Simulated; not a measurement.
**Ti3W: a trial structure relaxed**

Aim: relax Ti3W from this start, Na3As type (P6_3/mmc, No. 194), and see where it ends.


Program: an electronic-structure code. Level of theory: DFT PBE, scalar-relativistic, plane waves, PAW. These are calculated values, not measurements.

## (1) Starting point

Symmetry: P6_3/mmc, No. 194, hexagonal system. Conventional cell: a = 4.501 Å, b = 4.501 Å, c = 7.863 Å, α = 90.00°, β = 90.00°, γ = 120.00°. Ti (site symmetry -6m2) is surrounded by 3 W at 2.60 Å and 6 Ti at 2.91 Å. Ti (site symmetry 3m) is surrounded by 4 W at 2.62 to 2.91 Å and 7 Ti at 2.62 to 2.91 Å. W (site symmetry -6m2) has 11 Ti at 2.60 to 2.91 Å as nearest neighbours.

Coordinates:

```xyz
8
Lattice="4.5008 0.0000 0.0000 -2.2504 3.8978 0.0000 0.0000 0.0000 7.8630" Properties=species:S:1:pos:R:3 pbc="T T T"
Ti    0.0000    0.0000    1.9658
Ti    0.0000    0.0000    5.8973
Ti    0.0000    2.5985    4.5865
Ti    2.2504    1.2993    0.6550
Ti    0.0000    2.5985    7.2080
Ti    2.2504    1.2993    3.2765
W     0.0000    2.5985    1.9658
W     2.2504    1.2993    5.8973
```

## (2) A first look at the start

input.yaml

```yaml
crystal:
  lattice:
    - [4.5007997416, 0.0, 0.0]
    - [-2.2503998708, 3.8978069136, 0.0]
    - [0.0, 0.0, 7.8630082829]
  atoms:
    - { symbol: Ti, position: [0.0, 0.0, 0.25] }
    - { symbol: Ti, position: [0.0, 0.0, 0.75] }
    - { symbol: Ti, position: [0.3333333333, 0.6666666667, 0.5833] }
    - { symbol: Ti, position: [0.6666666667, 0.3333333333, 0.0833] }
    - { symbol: Ti, position: [0.3333333333, 0.6666666667, 0.9167] }
    - { symbol: Ti, position: [0.6666666667, 0.3333333333, 0.4167] }
    - { symbol: W, position: [0.3333333333, 0.6666666667, 0.25] }
    - { symbol: W, position: [0.6666666667, 0.3333333333, 0.75] }
basis:
  ecutwfc: 420
kpoints:
  mp_grid: { grid: [6, 6, 2] }
hamiltonian:
  xc: pbe
scf:
  occupations: { method: gaussian, width: 0.1 }
  lower_state_search: "off"
output:
  forces: true
  stress: true
  eigenvalues: true
```

Started as:

```
dft run input.yaml --threads 1 --pin off --max-ram 2560MiB --backend cpu --events-out ev --progress --plain --runs-dir out
```

Standard output, cut to the lines that bear on the results:

```text
Warning: RAYON_NUM_THREADS=1 ignored (pool sized by the plan → 1); use --threads N
[...]
Pseudopotentials: kind: paw
Pseudopotential: Ti, paw, valence charge 12, recommended cutoff 420 eV (normal), Ti.paw
Pseudopotential: W, paw, valence charge 14, recommended cutoff 420 eV (normal), W.paw
Functional definition: PBE
[...]
Crystal: 8 atoms, lattice volume = 137.943 Å³
Basis set: ecut = 420 eV, 2673 PW (Γ), exchange–correlation on 64×64×108 points (8 copies of the dense FFT grid, shifted against one another)
Bands: 60, of which v1, the nominal top of the filled ones, is band 50 counted from 1 (49 counted from 0)
Symmetry: 24 space group operations
Space group: P63/mmc (ITA 194), of the structure as read, at distance tolerance 5.2e-5 Å
[...]
Entropy (-TS):   -0.072502 eV (-9.063 meV/atom)
Fermi energy:    14.980500 eV
[...]
--- Forces (eV/Å), atoms counted from 1 ---
  atom   1  Ti    -0.00000000     0.00000000     0.00000000
  atom   2  Ti     0.00000000    -0.00000000     0.00000000
  atom   3  Ti    -0.00000000    -0.00000000    -0.25189010
  atom   4  Ti    -0.00000000     0.00000000    -0.25189010
  atom   5  Ti    -0.00000000    -0.00000000     0.25189010
  atom   6  Ti    -0.00000000     0.00000000     0.25189010
  atom   7  W     -0.00000000    -0.00000000     0.00000000
  atom   8  W     -0.00000000     0.00000000     0.00000000
[...]
--- Stress (GPa, compression-positive) ---
        7.316618       0.000000       0.000000
        0.000000       7.316618       0.000000
        0.000000       0.000000       2.023702
  P = ⅓ Tr σ = 5.5523 GPa (55.523 kbar)
--- Band table (eV; the first three rows and the last of 14) ---
[...]
```

Wall time 9.3 s (1 thread of Arm Neoverse V2, shared host); peak memory 0.43 GiB.

From the probe: pressure 5.6 GPa, largest force 0.25 eV/Å, gap on this mesh none (metal). Stress or forces are large, so a loose relaxation on a coarse mesh comes first.

## (3) Rough relaxation on the coarse mesh

input.yaml, as its differences from that of step 2:

```diff
@@ -27 +27,6 @@
   eigenvalues: true
+relax:
+  adjacent_minimum: "off"
+  f_tol: 0.04
+  max_steps: 70
+  cell: { stress_tol: 0.4 }
```

Started as:

```
dft run input.yaml --threads 1 --pin off --max-ram 2560MiB --backend cpu --events-out ev --progress --plain --runs-dir out
```

Standard output:

```text
Warning: RAYON_NUM_THREADS=1 ignored (pool sized by the plan → 1); use --threads N
Engine: dft, aarch64-unknown-linux-gnu
[... 4 set-up lines as earlier in the session ...]
  parameter kappa = 0.804
  parameter beta = 0.06672455060314922
  exchange = pbe_x(kappa = kappa, mu = beta*pi^2/3)
  correlation = pbe_c(beta = beta)
Crystal: 8 atoms, lattice volume = 137.943 Å³
Basis set: ecut = 420 eV, 2673 PW (Γ), exchange–correlation on 64×64×108 points (8 copies of the dense FFT grid, shifted against one another)
Bands: 60, of which v1, the nominal top of the filled ones, is band 50 counted from 1 (49 counted from 0)
[... 2 set-up lines as earlier in the session ...]
k-points: 14 of 72
Non-local potential: Ti, projectors of the file, l = 0: 3, l = 1: 2, l = 2: 3, l = 3: 1
Non-local potential: W, projectors of the file, l = 0: 3, l = 1: 2, l = 2: 2, l = 3: 1
PAW form: soft (Blöchl's): semilocal exchange-correlation on the pseudo side does not see the compensation charge
PAW one-centre angular grid: Ti, 590 points (default); XC on 64 Gauss nodes
PAW one-centre angular grid: W, 590 points (default); XC on 64 Gauss nodes
Initial density: superposition of atomic densities (neutral atoms: chi_scale 0, normalization atom), corrected by the library's trained network
Initial wavefunctions: pseudopotential atomic-orbital guess
Functional: x = pbe(κ = 0.804, μ = 0.2195149727645171), c = pbe(β = 0.06672455060314922)
SCF iter   1: F=—  HF=-35765.697337 eV  |F-HF|=—  |Δ(HF+E_count)|=         —  Δρ=7.32e-3  dr2=1.57e-1  ethr=1.77e-3  ⟨swp⟩=5.9  Hψ=3127  notcnv=0
preconditioner: auto → Kerker (q_TF=auto, 2.586 Å⁻¹)  [metal: Δε(μ)=0.030 eV  Ē_g=2.914 eV  σ=0.100 eV  W_gap=0.17  n_scr=36 (ndim 8)  ℏωp=19.0 eV  f_vac=0.000  D(μ)=14.67/eV (n_scr^D=208)]
SCF iter   2: F=—  HF=-35765.687788 eV  |F-HF|=—  |Δ(HF+E_count)|=   9.55e-3  Δρ=3.17e-3  dr2=2.70e-2  ethr=1.57e-4  ⟨swp⟩=1.7  Hψ=1002  notcnv=0
SCF iter   3: F=—  HF=-35765.684975 eV  |F-HF|=—  |Δ(HF+E_count)|=   2.81e-3  Δρ=1.05e-3  dr2=2.46e-3  ethr=2.70e-5  ⟨swp⟩=2.0  Hψ=998  notcnv=0
SCF iter   4: F=—  HF=-35765.684621 eV  |F-HF|=—  |Δ(HF+E_count)|=   3.53e-4  Δρ=4.32e-4  dr2=5.48e-4  ethr=2.46e-6  ⟨swp⟩=2.0  Hψ=944  notcnv=0
SCF iter   5: F=—  HF=-35765.684502 eV  |F-HF|=—  |Δ(HF+E_count)|=   1.19e-4  Δρ=1.09e-4  dr2=2.16e-5  ethr=5.48e-7  ⟨swp⟩=2.0  Hψ=1060  notcnv=0
SCF iter   6: F=—  HF=-35765.684478 eV  |F-HF|=—  |Δ(HF+E_count)|=   2.42e-5  Δρ=3.96e-5  dr2=1.49e-6  ethr=2.16e-8  ⟨swp⟩=2.1  Hψ=1227  notcnv=0
SCF iter   7: F=-35765.684478 eV  HF=-35765.684478 eV  |F-HF|=3.45e-8  |Δ(HF+E_count)|=   2.08e-8  Δρ=8.50e-6  dr2=9.95e-8  ethr=1.00e-10  ⟨swp⟩=10.4  Hψ=4040  notcnv=0
the search or the solves at the SCF's close seem to have found levels that the self-consistency loop had missed (the run counts 1). By its estimate they hold under 1e-12 electrons; where the run keeps them, the occupations were computed again with them
SCF 1 converged in 7 iterations: F = -35765.684478 eV  dr2 = 9.95e-8
relax step   1: F+E_penalty+E_count = -35765.68447795 eV  Δ(F+E_penalty+E_count) = +0.000e0 eV  max|allowed force component| = 2.519e-1 eV/Å  Δτ_max = 0.0000 Å  P = +5.552 GPa  Ω = 137.943 Å³  (7 SCF iters, dr2 threshold 1.00e-7 eV, accepted)
Crystal: 8 atoms, lattice volume = 149.689 Å³
Basis set: ecut = 420 eV, 2961 PW (Γ), exchange–correlation on 64×64×108 points (8 copies of the dense FFT grid, shifted against one another)
Initial density: handed on by an earlier stage of this run
Initial wavefunctions: those handed on with the density
iter 1 solved again at ethr=1.12e-4 eV; its pass at ethr=3.10e-3 eV (dr2=1.12e-1 eV) is discarded
SCF iter   1: F=—  HF=-35765.758682 eV  |F-HF|=—  |Δ(HF+E_count)|=         —  Δρ=6.63e-3  dr2=1.17e-1  ethr=1.12e-4  ⟨swp⟩=1.0  Hψ=3976  notcnv=0
preconditioner: auto → Kerker (q_TF=auto, 2.551 Å⁻¹)  [metal: Δε(μ)=0.053 eV  Ē_g=2.701 eV  σ=0.100 eV  W_gap=0.29  n_scr=36 (ndim 8)  ℏωp=18.2 eV  f_vac=0.000  D(μ)=13.95/eV (n_scr^D=160)]
SCF iter   2: F=—  HF=-35765.750421 eV  |F-HF|=—  |Δ(HF+E_count)|=   8.26e-3  Δρ=3.25e-3  dr2=2.71e-2  ethr=1.12e-4  ⟨swp⟩=1.0  Hψ=840  notcnv=0
SCF iter   3: F=—  HF=-35765.747609 eV  |F-HF|=—  |Δ(HF+E_count)|=   2.81e-3  Δρ=6.88e-4  dr2=1.41e-3  ethr=2.71e-5  ⟨swp⟩=2.0  Hψ=1030  notcnv=0
SCF iter   4: F=—  HF=-35765.747375 eV  |F-HF|=—  |Δ(HF+E_count)|=   2.35e-4  Δρ=2.29e-4  dr2=1.37e-4  ethr=1.41e-6  ⟨swp⟩=2.0  Hψ=1096  notcnv=0
SCF iter   5: F=—  HF=-35765.747283 eV  |F-HF|=—  |Δ(HF+E_count)|=   9.12e-5  Δρ=7.04e-5  dr2=1.16e-5  ethr=1.37e-7  ⟨swp⟩=2.0  Hψ=1094  notcnv=0
SCF iter   6: F=—  HF=-35765.747282 eV  |F-HF|=—  |Δ(HF+E_count)|=   1.53e-6  Δρ=2.31e-5  dr2=1.51e-6  ethr=1.16e-8  ⟨swp⟩=2.0  Hψ=1095  notcnv=0
SCF iter   7: F=-35765.747282 eV  HF=-35765.747282 eV  |F-HF|=4.33e-8  |Δ(HF+E_count)|=   6.67e-8  Δρ=6.31e-6  dr2=8.15e-8  ethr=8.00e-10  ⟨swp⟩=7.4  Hψ=3269  notcnv=0
SCF 2 converged in 7 iterations: F = -35765.747282 eV  dr2 = 8.15e-8
relax step   2: F+E_penalty+E_count = -35765.74728176 eV  Δ(F+E_penalty+E_count) = -6.280e-2 eV  max|allowed force component| = 1.074e-1 eV/Å  Δτ_max = 0.0143 Å  P = -5.562 GPa  Ω = 149.689 Å³  energy of the carried Pulay correction = -2.040e-3 eV  (7 SCF iters, dr2 threshold 8.00e-7 eV, accepted)
Crystal: 8 atoms, lattice volume = 144.628 Å³
Basis set: ecut = 420 eV, 2841 PW (Γ), exchange–correlation on 64×64×108 points (8 copies of the dense FFT grid, shifted against one another)
iter 1 solved again at ethr=1.25e-5 eV; its pass at ethr=3.10e-3 eV (dr2=1.25e-2 eV) is discarded
SCF iter   1: F=—  HF=-35765.852059 eV  |F-HF|=—  |Δ(HF+E_count)|=         —  Δρ=2.07e-3  dr2=1.28e-2  ethr=1.25e-5  ⟨swp⟩=1.0  Hψ=3869  notcnv=0
preconditioner: auto → Kerker (q_TF=auto, 2.566 Å⁻¹)  [metal: Δε(μ)=0.030 eV  Ē_g=2.779 eV  σ=0.100 eV  W_gap=0.16  n_scr=36 (ndim 8)  ℏωp=18.5 eV  f_vac=0.000  D(μ)=13.31/eV (n_scr^D=148)]
SCF iter   2: F=—  HF=-35765.851116 eV  |F-HF|=—  |Δ(HF+E_count)|=   9.43e-4  Δρ=9.17e-4  dr2=2.55e-3  ethr=1.25e-5  ⟨swp⟩=1.1  Hψ=854  notcnv=0
SCF iter   3: F=—  HF=-35765.850799 eV  |F-HF|=—  |Δ(HF+E_count)|=   3.17e-4  Δρ=2.36e-4  dr2=1.82e-4  ethr=2.55e-6  ⟨swp⟩=2.1  Hψ=1052  notcnv=0
SCF iter   4: F=—  HF=-35765.850736 eV  |F-HF|=—  |Δ(HF+E_count)|=   6.35e-5  Δρ=7.29e-5  dr2=1.06e-5  ethr=1.82e-7  ⟨swp⟩=2.0  Hψ=1099  notcnv=0
SCF iter   5: F=—  HF=-35765.850734 eV  |F-HF|=—  |Δ(HF+E_count)|=   1.81e-6  Δρ=2.51e-5  dr2=1.36e-6  ethr=1.06e-8  ⟨swp⟩=2.9  Hψ=1570  notcnv=0
SCF iter   6: F=-35765.850734 eV  HF=-35765.850734 eV  |F-HF|=5.41e-8  |Δ(HF+E_count)|=   1.42e-7  Δρ=7.26e-6  dr2=1.26e-7  ethr=8.00e-10  ⟨swp⟩=6.5  Hψ=3131  notcnv=0
SCF 3 converged in 6 iterations: F = -35765.850734 eV  dr2 = 1.26e-7
relax step   3: F+E_penalty+E_count = -35765.85073361 eV  Δ(F+E_penalty+E_count) = -1.035e-1 eV  max|allowed force component| = 1.200e-1 eV/Å  Δτ_max = 0.0013 Å  P = -1.425 GPa  Ω = 144.628 Å³  energy of the carried Pulay correction = -1.182e-3 eV  (6 SCF iters, dr2 threshold 8.00e-7 eV, accepted)
[... 12 lines left out ...]
relax step   4: F+E_penalty+E_count = -35765.88039566 eV  Δ(F+E_penalty+E_count) = -2.966e-2 eV  max|allowed force component| = 1.001e-1 eV/Å  Δτ_max = 0.0032 Å  P = -0.235 GPa  Ω = 143.179 Å³  energy of the carried Pulay correction = -9.303e-4 eV  (6 SCF iters, dr2 threshold 8.00e-7 eV, accepted)
[... 11 lines left out ...]
relax step   5: F+E_penalty+E_count = -35765.89912820 eV  Δ(F+E_penalty+E_count) = -1.873e-2 eV  max|allowed force component| = 7.236e-2 eV/Å  Δτ_max = 0.0127 Å  P = +1.415 GPa  Ω = 141.320 Å³  energy of the carried Pulay correction = -6.041e-4 eV  (6 SCF iters, dr2 threshold 8.00e-7 eV, accepted)
[... 11 lines left out ...]
relax step   6: F+E_penalty+E_count = -35765.91029532 eV  Δ(F+E_penalty+E_count) = -1.117e-2 eV  max|allowed force component| = 2.444e-2 eV/Å  Δτ_max = 0.0064 Å  P = -0.085 GPa  Ω = 142.866 Å³  energy of the carried Pulay correction = -8.757e-4 eV  (6 SCF iters, dr2 threshold 8.00e-7 eV, accepted)
Initial wavefunctions: pseudopotential atomic-orbital guess (no wavefunctions were taken with the density)
iter 1 solved again at ethr=1.07e-6 eV; its pass at ethr=3.10e-3 eV (dr2=1.07e-3 eV) is discarded
SCF iter   1: F=—  HF=-35765.910752 eV  |F-HF|=—  |Δ(HF+E_count)|=         —  Δρ=2.99e-4  dr2=3.85e-6  ethr=1.07e-6  ⟨swp⟩=3.4  Hψ=5157  notcnv=0
eigensolver tolerance schedule: the retry pair's looser diagonalisation over-reported the residual by 276.09 of it (diagonalisation noise at 0.10 of the residual, at the tolerance the schedule requests for it); recorded, not acted on — ethr = c·dr2/N_el stays at c = 1.0e-1
preconditioner: auto → Kerker (q_TF=auto, 2.571 Å⁻¹)  [metal: Δε(μ)=0.059 eV  Ē_g=2.826 eV  σ=0.100 eV  W_gap=0.32  n_scr=36 (ndim 8)  ℏωp=18.6 eV  f_vac=0.000  D(μ)=9.24/eV (n_scr^D=98)]
SCF iter   2: F=—  HF=-35765.911074 eV  |F-HF|=—  |Δ(HF+E_count)|=   3.22e-4  Δρ=1.53e-4  dr2=1.04e-6  ethr=3.85e-9  ⟨swp⟩=2.1  Hψ=1202  notcnv=0
SCF iter   3: F=—  HF=-35765.911155 eV  |F-HF|=—  |Δ(HF+E_count)|=   8.13e-5  Δρ=2.69e-6  dr2=9.09e-9  ethr=1.04e-9  ⟨swp⟩=2.3  Hψ=1193  notcnv=0
iter 4 did not close the SCF: its close was put off for the readings that it lacked (scf_convergence_deferred on its scf_iter line)
SCF iter   4: F=-35765.911155 eV  HF=-35765.911155 eV  |F-HF|=3.06e-10  |Δ(HF+E_count)|=  6.18e-10  Δρ=8.52e-7  dr2=8.01e-10  ethr=9.09e-12  ⟨swp⟩=2.0  Hψ=1359  notcnv=0
iter 5 did not close the SCF: its close was put off for the readings that it lacked (scf_convergence_deferred on its scf_iter line)
SCF iter   5: F=-35765.911155 eV  HF=-35765.911155 eV  |F-HF|=1.46e-11  |Δ(HF+E_count)|=  2.18e-11  Δρ=1.81e-7  dr2=6.61e-11  ethr=1.00e-12  ⟨swp⟩=2.0  Hψ=1052  notcnv=0
SCF iter   6: F=-35765.911155 eV  HF=-35765.911155 eV  |F-HF|=7.28e-12  |Δ(HF+E_count)|=  7.28e-12  Δρ=6.82e-8  dr2=1.02e-11  ethr=1.00e-12  ⟨swp⟩=1.9  Hψ=1857  notcnv=0
SCF 7 converged in 6 iterations: F = -35765.911155 eV  dr2 = 1.02e-11
relax step   7: F+E_penalty+E_count = -35765.91115519 eV  Δ(F+E_penalty+E_count) = -8.599e-4 eV  max|allowed force component| = 2.453e-2 eV/Å  Δτ_max = 0.0000 Å  P = -0.076 GPa  Ω = 142.866 Å³  stress off target by 1.78e-1 GPa  SCF on the basis re-selected at this cell (its energy is not comparable with the rows above)  (6 SCF iters)
basis re-selected at this cell: Δ(F+E_penalty+E_count) = -8.599e-4 eV, ΔP = +0.009 GPa vs the last step (what re-selecting the basis moved, of the pressure what is left beyond the Pulay correction that the steps carried, after the strain that the cell walked since its last selection, with what the two solves' SCF thresholds leave and, on support functions, any second-order correction that the steps lacked; it is no measure of the basis error at this ecutwfc). This SCF's stress stands 1.78e-1 GPa from its target on what of the cell is left free (relax.cell.stress_tol is 4.00e-1 GPa) and its largest allowed force component is 2.45e-2 eV/Å (relax.f_tol is 4.00e-2 eV/Å): within both
SCF converged after 6 iterations
Free energy (F): -35765.911155 eV
Harris-Foulkes:  -35765.911155 eV  (|F-HF|=7.28e-12)
Internal energy: -35765.864925 eV  (E = F + TS)
E sigma→0 (E₀):  -35765.888040 eV
Entropy (-TS):   -0.046231 eV (-5.779 meV/atom)
Fermi energy:    14.364443 eV
--- Per-component energies (eV) ---
  E_band       = -1239.978625
  E_kinetic    = 2533.384433
  E_local      = -6752.838391  (includes V_loc(G=0)·N_el)
  E_nonlocal   = 54.362820
  E_hartree    = 2704.053278
  E_xc         = -1116.779042
  E_vxc        = -1206.928007  (∫ρ·V_xc dr)
  E_paw        = -23411.484299  (= ΣΔE_a)
  E_vpaw       = -1276.066766  (= ΣTr[D̂ρ^β])
  E_aug_tail   = 0.000612  (compensation charges beyond the density's cutoff)
  E_ewald      = -9776.564335
  E_smearing   = -0.046231  (= −TS)
  E_closure    = 0.000000  (closes the sum)
  Σ components = -35765.911155   (vs F -35765.911155, Δ=0.00e0)
--- Forces (eV/Å), atoms counted from 1 ---
  atom   1  Ti     0.00000000     0.00000000     0.00000000
  atom   2  Ti    -0.00000000    -0.00000000     0.00000000
  atom   3  Ti    -0.00000000     0.00000000    -0.02452620
  atom   4  Ti    -0.00000000    -0.00000000    -0.02452620
  atom   5  Ti    -0.00000000     0.00000000     0.02452620
  atom   6  Ti     0.00000000    -0.00000000     0.02452620
  atom   7  W     -0.00000000    -0.00000000     0.00000000
  atom   8  W      0.00000000     0.00000000     0.00000000
  max |Σ_I F_I| component: 1.50e-17 eV/Å
--- Stress (GPa, compression-positive) ---
       -0.178366       0.000000       0.000000
        0.000000      -0.178366       0.000000
        0.000000       0.000000       0.129004
  P = ⅓ Tr σ = -0.0759 GPa (-0.759 kbar)
--- Band table (eV; the first three rows and the last of 14) ---
  k-point 0: bands = ["-58.7197", "-58.7196", "-42.5460", "-42.5439", "-42.2217", "-42.1727", "-42.1510", "-42.0987", "-23.1113", "-23.0956", "-23.0520", "-23.0520", "-23.0465", "-23.0465", "-18.9316", "-18.9119", "-18.7787", "-18.7787", "-18.7659", "-18.7659", "-18.7504", "-18.7156", "-18.4908", "-18.4908", "-18.4866", "-18.4866", "-18.3531", "-18.3531", "-18.3242", "-18.3242", "-18.1853", "-18.1290", "7.7990", "9.8978", "11.3948", "11.7775", "12.1007", "12.1007", "12.3593", "12.3593", "12.3805", "12.3805", "12.5899", "12.5899", "12.9972", "13.3434", "13.3434", "13.4932", "13.9476", "13.9476", "15.0557", "15.0557", "15.1020", "15.2387", "15.2387", "15.5258", "15.5258", "15.8829", "15.8829", "16.5173"]
  k-point 1: bands = ["-58.7196", "-58.7196", "-42.5449", "-42.5449", "-42.2062", "-42.2062", "-42.1158", "-42.1158", "-23.1080", "-23.1080", "-23.0492", "-23.0492", "-23.0492", "-23.0492", "-18.9219", "-18.9219", "-18.7726", "-18.7726", "-18.7726", "-18.7726", "-18.6529", "-18.6529", "-18.4892", "-18.4892", "-18.4892", "-18.4892", "-18.3379", "-18.3379", "-18.3379", "-18.3379", "-18.2349", "-18.2349", "8.5653", "8.5653", "12.0360", "12.0360", "12.0360", "12.0360", "12.3659", "12.3659", "12.6509", "12.6509", "12.6509", "12.6509", "13.3004", "13.3004", "13.6765", "13.6765", "13.6765", "13.6765", "14.7652", "14.7652", "15.2259", "15.2259", "15.2259", "15.2259", "15.7558", "15.7558", "15.7558", "15.7558"]
  k-point 2: bands = ["-58.7197", "-58.7195", "-42.5454", "-42.5436", "-42.2196", "-42.1762", "-42.1479", "-42.1018", "-23.1106", "-23.0968", "-23.0541", "-23.0489", "-23.0481", "-23.0438", "-18.9354", "-18.9146", "-18.8041", "-18.7884", "-18.7787", "-18.7613", "-18.7165", "-18.6967", "-18.4926", "-18.4913", "-18.4871", "-18.4773", "-18.3703", "-18.3498", "-18.3329", "-18.3199", "-18.1773", "-18.1311", "8.1199", "10.1178", "11.3527", "11.6877", "12.0459", "12.1470", "12.1738", "12.4406", "12.4651", "12.4675", "12.5824", "12.6170", "12.8303", "13.2522", "13.5019", "13.7287", "13.9034", "14.2069", "14.7826", "14.8721", "15.0336", "15.1346", "15.2288", "15.4184", "15.6279", "15.8526", "16.1668", "16.3989"]
  k-point 13: bands = ["-58.7195", "-58.7195", "-42.5430", "-42.5430", "-42.2016", "-42.2016", "-42.1235", "-42.1235", "-23.1111", "-23.1111", "-23.0559", "-23.0559", "-23.0348", "-23.0348", "-18.9383", "-18.9383", "-18.8087", "-18.8087", "-18.7713", "-18.7713", "-18.6054", "-18.6054", "-18.5311", "-18.5311", "-18.4338", "-18.4338", "-18.3891", "-18.3891", "-18.3208", "-18.3208", "-18.2171", "-18.2171", "10.8259", "10.8259", "11.2662", "11.2662", "11.5928", "11.5928", "11.6876", "11.6876", "12.4119", "12.4119", "13.2764", "13.2764", "13.5346", "13.5346", "13.7142", "13.7142", "14.1517", "14.1517", "14.4288", "14.4288", "14.6365", "14.6365", "14.9995", "14.9995", "15.5677", "15.5677", "15.6596", "15.6596"]
--- Relaxed structure (6 steps of the walk, 6 accepted, 1 SCFs on fresh bases) ---
  F+E_penalty+E_count = -35765.91115519 eV   max|allowed force component| = 2.453e-2 eV/Å   (the final SCF, on the basis selected at the relaxed cell)
  cell:  # Å, volume = 142.8656 Å³
    - [4.659835498276315, -1.39802846664281e-35, 0.0]
    - [-2.3299177491381573, 4.035535918963807, 0.0]
    - [0.0, 0.0, 7.597242367724553]
  atoms:
    - { symbol: Ti, position: [1.4717806906092382e-33, -1.7690025671301683e-33, 0.25] }
    - { symbol: Ti, position: [-1.252621655217535e-33, 1.7967960319614247e-33, 0.75] }
    - { symbol: Ti, position: [0.33333333333333326, 0.6666666666666665, 0.5804398597214613] }
    - { symbol: Ti, position: [0.6666666666666666, 0.33333333333333326, 0.0804398597214612] }
    - { symbol: Ti, position: [0.33333333333333326, 0.6666666666666665, 0.9195601402785387] }
    - { symbol: Ti, position: [0.6666666666666666, 0.33333333333333326, 0.4195601402785389] }
    - { symbol: W, position: [0.33333333333333326, 0.6666666666666665, 0.25] }
    - { symbol: W, position: [0.6666666666666666, 0.33333333333333326, 0.75] }
```

Wall time 61 s (1 thread of Arm Neoverse V2, shared host); peak memory 0.45 GiB.

The steps of the relaxation:

| step | E - E(step 1) (eV/cell) | largest force component (eV/Å) | pressure (GPa) | volume (Å³) |
| --- | --- | --- | --- | --- |
| 1 | 0.0000 | 0.2519 | 5.55 | 137.94 |
| 2 | -0.0628 | 0.1074 | -5.56 | 149.69 |
| 3 | -0.1663 | 0.1200 | -1.43 | 144.63 |
| 4 | -0.1959 | 0.1001 | -0.23 | 143.18 |
| 5 | -0.2146 | 0.0724 | 1.41 | 141.32 |
| 6 | -0.2258 | 0.0244 | -0.08 | 142.87 |
| 7 | -0.2267 | 0.0245 | -0.08 | 142.87 |

Step 1 is the start. Step 7 repeats the geometry before it on a plane-wave basis chosen anew for that cell, so its energy need not be comparable with the rows above.

|  | before | after | change |
| --- | --- | --- | --- |
| a (Å) | 4.501 | 4.660 | +3.5 % |
| b (Å) | 4.501 | 4.660 | +3.5 % |
| c (Å) | 7.863 | 7.597 | -3.4 % |
| volume (Å³/atom) | 17.24 | 17.86 | +3.6 % |
| shortest distance (Å) | 2.599 | 2.510 | -3.4 % |
| space group (0.01 Å) | P6_3/mmc | P6_3/mmc | same |

Forces and stress were held to the start's 24 operations: a distortion of lower symmetry was not tested.

(Part 1 of 2 ends here.)
